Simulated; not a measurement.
# AlH2F: from a guess to a relaxed structure, part 3 of 3

Where does this trial cell of AlH2F go when cell and atoms are let free?

DFT PBE, scalar-relativistic, plane waves, PAW. The steps go on from the part before.

**5. Full relaxation**

The end of the coarse run is made exact in the group found at a tolerance of 0.06 Å and reduced to its primitive cell.

Contents of input.yaml:

```yaml
crystal:
  lattice:
    - [3.1647063469, 0.0, 0.0]
    - [0.0, 3.1647063469, 0.0]
    - [0.0, 0.0, 3.9216527729]
  atoms:
    - { symbol: Al, position: [0.0, 0.0, 0.0] }
    - { symbol: H, position: [0.5, 0.0, 0.0] }
    - { symbol: H, position: [0.0, 0.5, 0.0] }
    - { symbol: F, position: [0.5, 0.5, 0.5] }
basis:
  ecutwfc: 420
kpoints:
  mp_grid: { grid: [12, 12, 10] }
hamiltonian:
  xc: pbe
scf:
  occupations: { method: gaussian, width: 0.02 }
output:
  forces: true
  stress: true
  eigenvalues: true
relax:
  adjacent_minimum: "off"
  f_tol: 0.01
  max_steps: 80
  cell: { stress_tol: 0.05 }
```

Launch:

```sh
> dft run input.yaml --threads 1 --pin off --max-ram 2560MiB --backend cpu --events-out ev --progress --plain --runs-dir out
```

Standard output, cut to the lines that bear on the results:

```text
Warning: RAYON_NUM_THREADS=1 ignored (pool sized by the plan → 1); use --threads N
[...]
Pseudopotentials: kind: paw
Pseudopotential: Al, paw, valence charge 3, recommended cutoff 420 eV (normal), Al.paw
Pseudopotential: H, paw, valence charge 1, recommended cutoff 420 eV (normal), H.paw
Pseudopotential: F, paw, valence charge 7, recommended cutoff 420 eV (normal), F.paw
Functional definition: PBE
[...]
Crystal: 4 atoms, lattice volume = 39.277 Å³
[...]
  cell:  # Å, volume = 39.3179 Å³
    - [3.1654336251082453, -2.8016589805637243e-36, 0.0]
    - [-2.8016589805637243e-36, 3.1654336251082453, 0.0]
    - [0.0, 0.0, 3.9239523236476646]
  atoms:
    - { symbol: Al, position: [4.011537753357897e-37, -1.485754723465888e-38, 0.0] }
    - { symbol: H, position: [0.5, 1.4857547234658956e-38, 0.0] }
    - { symbol: H, position: [1.6343301958124776e-37, 0.5, 0.0] }
    - { symbol: F, position: [0.5, 0.5, 0.5000000000000001] }
```

Wall time 17 s (1 thread of Intel Xeon Platinum 8259CL at 2.50GHz (Skylake/Cascade Lake), shared host); peak memory 0.42 GiB.

Relaxation path:

```
step  energy from step 1 (eV/cell)  largest force component (eV/Å)  pressure (GPa)  volume (Å³)
   1                        0.0000                          0.0000            0.06        39.28
   2                        0.0001                          0.0000           -0.01        39.33
   3                        0.0001                          0.0000           -0.01        39.32
   4                        0.0000                          0.0000            0.00        39.32
```

Step 1 is the start. Step 4 repeats the geometry before it on a plane-wave basis chosen anew for that cell, so its energy need not be comparable with the rows above.

|  | before | after | change |
| --- | --- | --- | --- |
| a (Å) | 3.165 | 3.165 | 0.0 % |
| b (Å) | 3.165 | 3.165 | 0.0 % |
| c (Å) | 3.922 | 3.924 | +0.1 % |
| volume (Å³/atom) | 9.82 | 9.83 | +0.1 % |
| shortest distance (Å) | 1.582 | 1.583 | 0.0 % |
| space group (0.01 Å) | P4/mmm | P4/mmm | same |

The run keeps the 16 symmetry operations of the start, so it could not have lowered the symmetry.

**6. Changed: mp_grid.shift [0.5, 0.5, 0.5], dispersion d3bj, mixing.algorithm anderson, mixing.beta 0.1, mixing.ndim 16**

input.yaml, as its differences from that of step 5:

```diff
@@ -13,11 +13,13 @@
 kpoints:
-  mp_grid: { grid: [12, 12, 10] }
+  mp_grid: { grid: [12, 12, 10], shift: [0.5, 0.5, 0.5] }
 hamiltonian:
   xc: pbe
+  dispersion: d3bj
 scf:
   occupations: { method: gaussian, width: 0.02 }
+  mixing: { algorithm: anderson, beta: 0.1, ndim: 16 }
 output:
   forces: true
+  eigenvalues: true
   stress: true
-  eigenvalues: true
 relax:
```

Launch:

```sh
> dft run input.yaml --threads 1 --pin off --max-ram 2560MiB --backend cpu --events-out ev --progress --plain --runs-dir out
```

Standard output, cut to the lines that bear on the results:

```text
Warning: RAYON_NUM_THREADS=1 ignored (pool sized by the plan → 1); use --threads N
[...]
[... 5 set-up lines as earlier in the session ...]
[...]
Crystal: 4 atoms, lattice volume = 39.277 Å³
[...]
  cell:  # Å, volume = 38.3019 Å³
    - [3.144966516817329, 8.965308737803918e-35, 0.0]
    - [8.965308737803918e-35, 3.144966516817329, 0.0]
    - [0.0, 0.0, 3.872469224640711]
  atoms:
    - { symbol: Al, position: [-4.3829764342243696e-36, -4.531551906570958e-37, 0.0] }
    - { symbol: H, position: [0.5, 4.680127378917529e-37, 0.0] }
    - { symbol: H, position: [-1.977539536933097e-35, 0.5, 0.0] }
    - { symbol: F, position: [0.5, 0.5, 0.5] }
```

It took 20 s on 1 thread of Intel Xeon Platinum 8259CL at 2.50GHz (Skylake/Cascade Lake), shared host; peak memory 0.37 GiB.

```tsv
run	ending	energy change	pressure (GPa)	gap (eV)	force (eV/Å)	cycles	time
step 5	converged	0	0.0	0.50	0.00	-	17 s
variant	converged	-107.4 meV/atom (offset of the dispersion model)	0.0	0.82	0.00	-	20 s
```

Changing the k-point mesh, dispersion term and mixing moves the energy by -107.4 meV/atom, and the gap on the mesh goes from 0.50 to 0.82 eV and the final volume goes from 39.32 to 38.30 Å³. A gap read on a mesh depends on which points the mesh holds, and a coarse mesh shifts the density too.

**7. Summary of results**

The summary covers parts 1 to 3. Changes of volume or cell count from the first structure of part 1.

| quantity | value |
| --- | --- |
| symmetry at the end (tolerance 0.02 Å) | space group P4/mmm (No. 123) |
| conventional cell | a = 3.165 Å, b = 3.165 Å, c = 3.924 Å, α = 90.00°, β = 90.00°, γ = 90.00° |
| volume | 9.83 Å³/atom |
| energy over the elements (uncorrected; H, N, O, F and Cl as molecules) | -0.39 eV/atom |
| gap on the mesh | 0.50 eV |

The space group P4/mmm (No. 123) is kept, and the volume per atom shrinks by 2.9 % from the first guess. It lies below the elements, which doesn't yet make it stable: competing phases were not computed in this session. No finished test with a distortion of lower symmetry is shown, so the end may be a saddle point. Other magnetic orders were not searched.
